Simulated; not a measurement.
**CH4OSSi: two torsions**

Aim: map the energy of CH₄OSSi, SMILES CO[Si]S over two coordinates, and find its wells, ridges and stiffness.

Method: RHF/def2-TZVP; program: unnamed code.

## Step 1: Where the work starts

SMILES `CO[Si]S`, 8 atoms, charge 0, spin multiplicity 1.

Atoms are counted from 1 here; the program's logs count them from 0.

Bond lengths: C1–O2 1.412 Å, C1–H5 1.115 Å, C1–H6 1.114 Å, C1–H7 1.110 Å, O2–Si3 1.682 Å, Si3–S4 2.212 Å, S4–H8 1.365 Å. Angles: O2–C1–H5 111.9°, O2–C1–H6 111.3°, O2–C1–H7 108.9°, H5–C1–H6 108.3°, H5–C1–H7 108.2°, H6–C1–H7 108.2°, C1–O2–Si3 135.6°, O2–Si3–S4 104.5°, Si3–S4–H8 100.0°.

Geometry (Å):

```xyz
8

C    -0.3412    0.9631   -0.0011
O    -0.7711   -0.0334    0.9017
Si   -0.3999   -1.6511    1.1731
S     1.1124   -2.1383   -0.3654
H     0.7706    1.0273   -0.0501
H    -0.7255    0.7716   -1.0288
H    -0.7299    1.9468    0.3363
H     1.1766   -0.9431   -1.0215
```

This geometry comes from a loose relaxation at PBE in a small basis, which is not shown.

## Step 2: Relaxing the molecule

input.yaml reads:

```yaml
crystal:
  periodic: [false, false, false]
  atoms:
    - { symbol: C, position_ang: [-0.34117, 0.963138, -0.001083] }
    - { symbol: O, position_ang: [-0.771066, -0.033436, 0.901672] }
    - { symbol: Si, position_ang: [-0.399947, -1.651095, 1.173069] }
    - { symbol: S, position_ang: [1.112367, -2.13831, -0.365415] }
    - { symbol: H, position_ang: [0.770628, 1.027332, -0.050073] }
    - { symbol: H, position_ang: [-0.725502, 0.771636, -1.028788] }
    - { symbol: H, position_ang: [-0.72989, 1.946763, 0.336273] }
    - { symbol: H, position_ang: [1.176579, -0.943128, -1.021455] }
basis:
  gaussian: { orbitals: def2-TZVP }
hamiltonian:
  xc: hf
output:
  forces: true
relax:
  f_tol: 0.003
  max_steps: 120
```

Run with:

```console
> dft run input.yaml --threads 1 --pin off --max-ram 2560MiB --backend cpu --events-out ev --progress --plain --runs-dir out
```

Log, shortened:

```text
Warning: RAYON_NUM_THREADS=1 ignored (pool sized by the plan → 1); use --threads N
[...]
Functional definition: HF
[...]
1221 factors; their error is unknown
[...]
mean field -21813.16739300 eV, -801.6191161967 hartree, gradient 2.5e-5 eV, S^2 0.000000; 0 other end points of the search recorded, 0 dependent functions left out
[...]
reference -21813.16739300 eV, -801.6191161967 hartree; 24, 24 occupied and 136, 136 virtual orbitals, 1221 factors
relax step   1: F+E_penalty+E_count = -21813.16739300 eV  Δ(F+E_penalty+E_count) = +0.000e0 eV  max|allowed force component| = 1.748e0 eV/Å  Δτ_max = 0.0000 Å  (35 SCF iters, accepted)
[...]
relax step   4: F+E_penalty+E_count = -21813.32741171 eV  Δ(F+E_penalty+E_count) = -8.296e-3 eV  max|allowed force component| = 1.229e-1 eV/Å  Δτ_max = 0.0591 Å  (32 SCF iters, accepted)
[...]
relax step   7: F+E_penalty+E_count = -21813.33222155 eV  Δ(F+E_penalty+E_count) = -8.764e-4 eV  max|allowed force component| = 3.881e-2 eV/Å  Δτ_max = 0.0339 Å  (32 SCF iters, accepted)
[...]
relax step  10: F+E_penalty+E_count = -21813.31074793 eV  Δ(F+E_penalty+E_count) = +2.201e-2 eV  max|allowed force component| = 1.144e0 eV/Å  Δτ_max = 0.0278 Å  (32 SCF iters, rejected (line search))
[...]
relax step  11: F+E_penalty+E_count = -21813.33276817 eV  Δ(F+E_penalty+E_count) = -8.968e-6 eV  max|allowed force component| = 1.039e-3 eV/Å  Δτ_max = 0.0038 Å  (32 SCF iters, accepted)
[...]
relax step  12: F+E_penalty+E_count = -21813.33277081 eV  Δ(F+E_penalty+E_count) = -2.638e-6 eV  max|allowed force component| = 1.304e-3 eV/Å  Δτ_max = 0.0045 Å  (34 SCF iters, accepted)
1221 factors; their error is unknown
[...]
mean field -21813.33277081 eV, -801.6251937192 hartree, gradient 1.0e-5 eV, S^2 0.000000; 1 other end points of the search recorded, 0 dependent functions left out
[...]
reference -21813.33277081 eV, -801.6251937192 hartree; 24, 24 occupied and 136, 136 virtual orbitals, 1221 factors
Total energy: -21813.33277081 eV, -801.6251937192 hartree
Atom 0 at    -0.329753     0.990876     0.011713 Å, force    -0.000635    -0.000227     0.000978 eV/Å
Atom 1 at    -0.683739    -0.031373     0.899366 Å, force     0.001198     0.000655    -0.001304 eV/Å
Atom 2 at    -0.380238    -1.589296     1.166140 Å, force    -0.000453    -0.000547     0.000573 eV/Å
Atom 3 at     1.027437    -2.179823    -0.399460 Å, force    -0.000345     0.000812     0.000162 eV/Å
Atom 4 at     0.736709     1.178156     0.045930 Å, force    -0.000589     0.000051    -0.000090 eV/Å
Atom 5 at    -0.614559     0.736093    -1.001964 Å, force     0.000112     0.000395     0.000218 eV/Å
Atom 6 at    -0.851788     1.890210     0.305508 Å, force     0.000291    -0.000582    -0.000241 eV/Å
Atom 7 at     1.187930    -1.051944    -1.083033 Å, force     0.000422    -0.000557    -0.000296 eV/Å
Dipole moment:    -0.011270     0.533664    -0.210753 e Å
```

Wall time 55 s (1 thread of Arm Neoverse V1, shared host); peak memory 0.34 GiB.

Energy and force along the way: (the energy doesn't fall at every step)

```
step  energy from step 1 (eV)  largest force component (eV/Å)
   1                   0.0000                          1.7485
   2                  -0.1227                          1.1949
   3                  -0.1517                          0.3245
   4                  -0.1600                          0.1229
   5                  -0.1618                          0.2244
   6                  -0.1640                          0.1102
   7                  -0.1648                          0.0388
   8                  -0.1653                          0.0027
   9                  -0.1654                          0.0113
  10                  -0.1434                          1.1443
  11                  -0.1654                          0.0010
  12                  -0.1654                          0.0013
```

Bond lengths before and after, largest changes first:

```
  bond  before (Å)  after (Å)  change (Å)
O2–Si3       1.682      1.609      -0.072
 S4–H8       1.365      1.329      -0.036
 C1–H5       1.115      1.083      -0.031
 C1–H6       1.114      1.083      -0.030
 C1–H7       1.110      1.081      -0.030
Si3–S4       2.212      2.187      -0.025
 C1–O2       1.412      1.399      -0.012
```

## Step 3: Setting up the map

First coordinate, dihedral O2–Si3–S4–H8: 12 values from −180 to 150 °, periodic. Second coordinate, dihedral C1–O2–Si3–S4: 12 values from −180 to 150 °, periodic.

Nothing else is relaxed (all other coordinates rigid). Energies count from the relaxed molecule at the same level. Points are written as (first, second).

Of the runs on the grid, 3 are shown in the steps below; the others differ only in the two coordinates.

## Step 4: Grid point (−30°, −150°)

input.yaml reads:

```yaml
crystal:
  periodic: [false, false, false]
  atoms:
    - { symbol: C, position_ang: [-0.329753, 0.990876, 0.011713] }
    - { symbol: O, position_ang: [-0.683739, -0.031373, 0.899366] }
    - { symbol: Si, position_ang: [-0.380238, -1.589296, 1.16614] }
    - { symbol: S, position_ang: [-2.203053, -2.385568, 2.074255] }
    - { symbol: H, position_ang: [0.736709, 1.178156, 0.04593] }
    - { symbol: H, position_ang: [-0.614559, 0.736093, -1.001964] }
    - { symbol: H, position_ang: [-0.851788, 1.89021, 0.305508] }
    - { symbol: H, position_ang: [-2.689575, -1.329695, 2.717349] }
basis:
  gaussian: { orbitals: def2-TZVP }
hamiltonian:
  xc: hf
output:
  forces: true
```

Run with:

```console
> dft run input.yaml --threads 1 --pin off --max-ram 2560MiB --backend cpu --events-out ev --progress --plain --runs-dir out
```

Log, shortened:

```text
Warning: RAYON_NUM_THREADS=1 ignored (pool sized by the plan → 1); use --threads N
[...]
[... 1 set-up line as earlier in the session ...]
[...]
1221 factors; their error is unknown
[...]
mean field -21813.11772091 eV, -801.6172907811 hartree, gradient 2.4e-5 eV, S^2 0.000000; 0 other end points of the search recorded, 0 dependent functions left out
[...]
reference -21813.11772091 eV, -801.6172907811 hartree; 24, 24 occupied and 136, 136 virtual orbitals, 1221 factors
Total energy: -21813.11772091 eV, -801.6172907811 hartree
Atom 0 at    -0.329753     0.990876     0.011713 Å, force     0.203828    -0.018141     0.091433 eV/Å
Atom 1 at    -0.683739    -0.031373     0.899366 Å, force    -0.579273    -0.120435     0.300724 eV/Å
Atom 2 at    -0.380238    -1.589296     1.166140 Å, force     0.235945    -0.062324    -0.406418 eV/Å
Atom 3 at    -2.203053    -2.385568     2.074255 Å, force     0.199649     0.052900     0.220352 eV/Å
Atom 4 at     0.736709     1.178156     0.045930 Å, force     0.023663    -0.010979    -0.035029 eV/Å
Atom 5 at    -0.614559     0.736093    -1.001964 Å, force     0.001900    -0.024231     0.039739 eV/Å
Atom 6 at    -0.851788     1.890210     0.305508 Å, force     0.001352     0.003782    -0.008907 eV/Å
Atom 7 at    -2.689575    -1.329695     2.717349 Å, force    -0.087064     0.179428    -0.201894 eV/Å
Dipole moment:     0.122998     0.573463    -0.193558 e Å
```

Wall time 3.7 s (1 thread of Arm Neoverse V1, shared host); peak memory 0.31 GiB.

That is 20.7 kJ/mol from the zero.

## Step 5: Grid point (0°, −60°)

input.yaml, as its differences from that of step 4:

```diff
@@ -6,3 +6,3 @@
     - { symbol: Si, position_ang: [-0.380238, -1.589296, 1.16614] }
-    - { symbol: S, position_ang: [-2.203053, -2.385568, 2.074255] }
+    - { symbol: S, position_ang: [-1.018371, -2.621736, -0.652714] }
     - { symbol: H, position_ang: [0.736709, 1.178156, 0.04593] }
@@ -10,3 +10,3 @@
     - { symbol: H, position_ang: [-0.851788, 1.89021, 0.305508] }
-    - { symbol: H, position_ang: [-2.689575, -1.329695, 2.717349] }
+    - { symbol: H, position_ang: [-1.459692, -1.623845, -1.410731] }
 basis:
```

Run with:

```console
> dft run input.yaml --threads 1 --pin off --max-ram 2560MiB --backend cpu --events-out ev --progress --plain --runs-dir out
```

Log, shortened:

```text
Warning: RAYON_NUM_THREADS=1 ignored (pool sized by the plan → 1); use --threads N
[...]
[... 1 set-up line as earlier in the session ...]
[...]
1221 factors; their error is unknown
[...]
mean field -21813.19861613 eV, -801.6202636257 hartree, gradient 2.5e-5 eV, S^2 0.000000; 0 other end points of the search recorded, 0 dependent functions left out
[...]
reference -21813.19861613 eV, -801.6202636257 hartree; 24, 24 occupied and 136, 136 virtual orbitals, 1221 factors
Total energy: -21813.19861613 eV, -801.6202636257 hartree
Atom 0 at    -0.329753     0.990876     0.011713 Å, force    -0.253973     0.000233    -0.085291 eV/Å
Atom 1 at    -0.683739    -0.031373     0.899366 Å, force     0.348972     0.033137     0.057103 eV/Å
Atom 2 at    -0.380238    -1.589296     1.166140 Å, force    -0.206221    -0.109317     0.062734 eV/Å
Atom 3 at    -1.018371    -2.621736    -0.652714 Å, force     0.098077     0.004065    -0.016156 eV/Å
Atom 4 at     0.736709     1.178156     0.045930 Å, force    -0.010370    -0.034121     0.013928 eV/Å
Atom 5 at    -0.614559     0.736093    -1.001964 Å, force     0.036856     0.028673    -0.035973 eV/Å
Atom 6 at    -0.851788     1.890210     0.305508 Å, force     0.006289     0.012549    -0.016654 eV/Å
Atom 7 at    -1.459692    -1.623845    -1.410731 Å, force    -0.019630     0.064781     0.020309 eV/Å
Dipole moment:     0.081330     0.559166    -0.203060 e Å
```

Run time: 3.9 s. Hardware: 1 thread of Arm Neoverse V1, shared host; peak memory 0.31 GiB.

On the map this point reads 12.9 kJ/mol.

## Step 6: Point (−180°, 0°)

input.yaml, as its differences from that of step 5:

```diff
@@ -6,3 +6,3 @@
     - { symbol: Si, position_ang: [-0.380238, -1.589296, 1.16614] }
-    - { symbol: S, position_ang: [-1.018371, -2.621736, -0.652714] }
+    - { symbol: S, position_ang: [1.028075, -2.179614, -0.398965] }
     - { symbol: H, position_ang: [0.736709, 1.178156, 0.04593] }
@@ -10,3 +10,3 @@
     - { symbol: H, position_ang: [-0.851788, 1.89021, 0.305508] }
-    - { symbol: H, position_ang: [-1.459692, -1.623845, -1.410731] }
+    - { symbol: H, position_ang: [1.238479, -3.463165, -0.128097] }
 basis:
```

Run with:

```console
> dft run input.yaml --threads 1 --pin off --max-ram 2560MiB --backend cpu --events-out ev --progress --plain --runs-dir out
```

Log, shortened:

```text
Warning: RAYON_NUM_THREADS=1 ignored (pool sized by the plan → 1); use --threads N
[...]
[... 1 set-up line as earlier in the session ...]
[...]
1221 factors; their error is unknown
[...]
mean field -21813.37735345 eV, -801.6268321012 hartree, gradient 2.4e-5 eV, S^2 0.000000; 0 other end points of the search recorded, 0 dependent functions left out
[...]
reference -21813.37735345 eV, -801.6268321012 hartree; 24, 24 occupied and 136, 136 virtual orbitals, 1221 factors
Total energy: -21813.37735345 eV, -801.6268321012 hartree
Atom 0 at    -0.329753     0.990876     0.011713 Å, force     0.065873     0.101598    -0.127403 eV/Å
Atom 1 at    -0.683739    -0.031373     0.899366 Å, force     0.226983    -0.288822    -0.170388 eV/Å
Atom 2 at    -0.380238    -1.589296     1.166140 Å, force    -0.186990    -0.407041     0.412737 eV/Å
Atom 3 at     1.028075    -2.179614    -0.398965 Å, force     0.160670     0.573725    -0.449252 eV/Å
Atom 4 at     0.736709     1.178156     0.045930 Å, force    -0.006241    -0.030812    -0.017835 eV/Å
Atom 5 at    -0.614559     0.736093    -1.001964 Å, force     0.028985    -0.019192     0.009316 eV/Å
Atom 6 at    -0.851788     1.890210     0.305508 Å, force    -0.007447     0.001900     0.008694 eV/Å
Atom 7 at     1.238479    -3.463165    -0.128097 Å, force    -0.281833     0.068644     0.334130 eV/Å
Dipole moment:     0.015136     0.200071    -0.103971 e Å
```

Run time: 3.8 s. Hardware: 1 thread of Arm Neoverse V1, shared host; peak memory 0.31 GiB.

That is −4.3 kJ/mol from the zero.

## Step 7: All points together

143 points were computed, 1 more follow by symmetry. Energies in kJ/mol, from the relaxed molecule at the same level:

| dihedral C1–O2–Si3–S4 (°) ↓, dihedral O2–Si3–S4–H8 (°) → | −180 | −150 | −120 | −90 | −60 | −30 | 0 | 30 | 60 | 90 | 120 | 150 |
| --- | --- | --- | --- | --- | --- | --- | --- | --- | --- | --- | --- | --- |
| 150 | 14.3 | 25.4 | 45.3 | 52.8 | 39.5 | 19.8 | 11.4 | 20.8 | 40.0 | 50.7 | 40.8 | 21.9 |
| 120 | 19.0 | 31.1 | 52.8 | 61.4 | 47.4 | 26.8 | 18.0 | 27.6 | 47.9 | 59.1 | 47.9 | 27.3 |
| 90 | 18.3 | 29.0 | 50.8 | 60.9 | 48.4 | 28.3 | 19.0 | 27.9 | 48.2 | 60.4 | 49.7 | 28.3 |
| 60 | 10.5 | 19.5 | 39.5 | 49.7 | 39.3 | 21.7 | 12.9 | 20.3 | 39.1 | 50.8 | 41.2 | 20.8 |
| 30 | 0.5 | 9.4 | 28.3 | 37.6 | 27.6 | 11.7 | 5.0 | 11.6 | 28.4 | 39.0 | 29.5 | 10.0 |
| 0 | −4.3 | 4.9 | 24.0 | 33.3 | 23.2 | 6.9 | 0.0 | 7.0 | 23.2 | 33.3 | 24.0 | 4.9 |
| −30 | 0.5 | 10.0 | 29.5 | 39.0 | 28.4 | 11.6 | 5.0 | 11.7 | 27.6 | 37.6 | 28.3 | 9.4 |
| −60 | 10.5 | 20.8 | 41.2 | 50.8 | 39.1 | 20.3 | 12.9 | 21.7 | 39.3 | 49.7 | 39.5 | 19.5 |
| −90 | 18.3 | 28.2 | 49.7 | 60.4 | 48.2 | 27.9 | 19.0 | 28.3 | 48.4 | 60.9 | 50.8 | 29.0 |
| −120 | 19.0 | 27.3 | 47.9 | 59.1 | 47.9 | 27.6 | 18.0 | 26.8 | 47.4 | 61.4 | 52.8 | 31.1 |
| −150 | 14.3 | 21.9 | 40.8 | 50.7 | 40.0 | 20.7 | 11.4 | 19.8 | 39.5 | 52.8 | 45.3 | 25.4 |
| −180 | 11.4 | 20.4 | 38.8 | 47.0 | 35.3 | 16.4 | 7.8 | 16.4 | 35.3 | 47.0 | 38.8 | 20.4 |

On the same grid, dipole moment (D):

| dihedral C1–O2–Si3–S4 (°) ↓, dihedral O2–Si3–S4–H8 (°) → | −180 | −150 | −120 | −90 | −60 | −30 | 0 | 30 | 60 | 90 | 120 | 150 |
| --- | --- | --- | --- | --- | --- | --- | --- | --- | --- | --- | --- | --- |
| 150 | 2.00 | 2.21 | 2.58 | 2.96 | 3.16 | 3.17 | 3.09 | 2.97 | 2.80 | 2.54 | 2.22 | 2.01 |
| 120 | 1.89 | 2.17 | 2.60 | 3.03 | 3.23 | 3.21 | 3.06 | 2.85 | 2.61 | 2.31 | 1.99 | 1.83 |
| 90 | 1.73 | 2.04 | 2.50 | 2.96 | 3.19 | 3.16 | 2.99 | 2.74 | 2.43 | 2.09 | 1.76 | 1.62 |
| 60 | 1.49 | 1.81 | 2.28 | 2.75 | 3.01 | 3.03 | 2.88 | 2.64 | 2.31 | 1.91 | 1.53 | 1.37 |
| 30 | 1.22 | 1.51 | 1.96 | 2.44 | 2.75 | 2.85 | 2.79 | 2.61 | 2.33 | 1.90 | 1.45 | 1.18 |
| 0 | 1.09 | 1.24 | 1.63 | 2.12 | 2.49 | 2.69 | 2.76 | 2.69 | 2.49 | 2.12 | 1.63 | 1.24 |
| −30 | 1.22 | 1.18 | 1.45 | 1.90 | 2.33 | 2.61 | 2.79 | 2.85 | 2.75 | 2.44 | 1.96 | 1.51 |
| −60 | 1.49 | 1.37 | 1.53 | 1.91 | 2.31 | 2.64 | 2.88 | 3.03 | 3.01 | 2.75 | 2.28 | 1.81 |
| −90 | 1.73 | 1.62 | 1.76 | 2.09 | 2.43 | 2.74 | 2.99 | 3.16 | 3.19 | 2.96 | 2.50 | 2.04 |
| −120 | 1.89 | 1.83 | 1.99 | 2.31 | 2.61 | 2.85 | 3.06 | 3.21 | 3.23 | 3.03 | 2.60 | 2.17 |
| −150 | 2.00 | 2.01 | 2.22 | 2.54 | 2.80 | 2.97 | 3.09 | 3.17 | 3.16 | 2.96 | 2.58 | 2.21 |
| −180 | 2.04 | 2.15 | 2.44 | 2.78 | 3.00 | 3.08 | 3.10 | 3.08 | 3.00 | 2.78 | 2.44 | 2.15 |

Energy (kJ/mol) at eleven even steps along the easiest path on the interpolated surface, from its minimum near (−180°, 0°): −4.3, −3.0, 2.0, 7.0, 13.6, 18.3, 19.6, 18.4, 16.0, 12.8, 11.4.

## Step 8: Outcome

| quantity | value |
| --- | --- |
| lowest point | (−180°, 0°), −4.3 kJ/mol |
| highest computed point | (−90°, 120°), 65.7 kJ/mol above the lowest |
| dipole moment (D) | 1.09 at (−180°, 0°) to 3.23 at (−60°, 120°); 1.09 at the lowest point |
| time for the whole task | 11 min on 1 thread, shared host |

The lowest computed point is at (−180°, 0°), −4.3 kJ/mol from the relaxed molecule at the same level. There are further wells near (0°, 0°) (4.3 kJ/mol above the lowest at that grid point); (0°, −180°) (12.1 kJ/mol above the lowest at that grid point); (−180°, −180°) (15.7 kJ/mol above the lowest at that grid point). The highest computed point, (−90°, 120°), lies 65.7 kJ/mol above the lowest. On the interpolated surface the easiest way out of the lowest well to the well at (−180°, −180°) passes a barrier of about 24 kJ/mol. Round the minimum the two coordinates are nearly uncoupled.
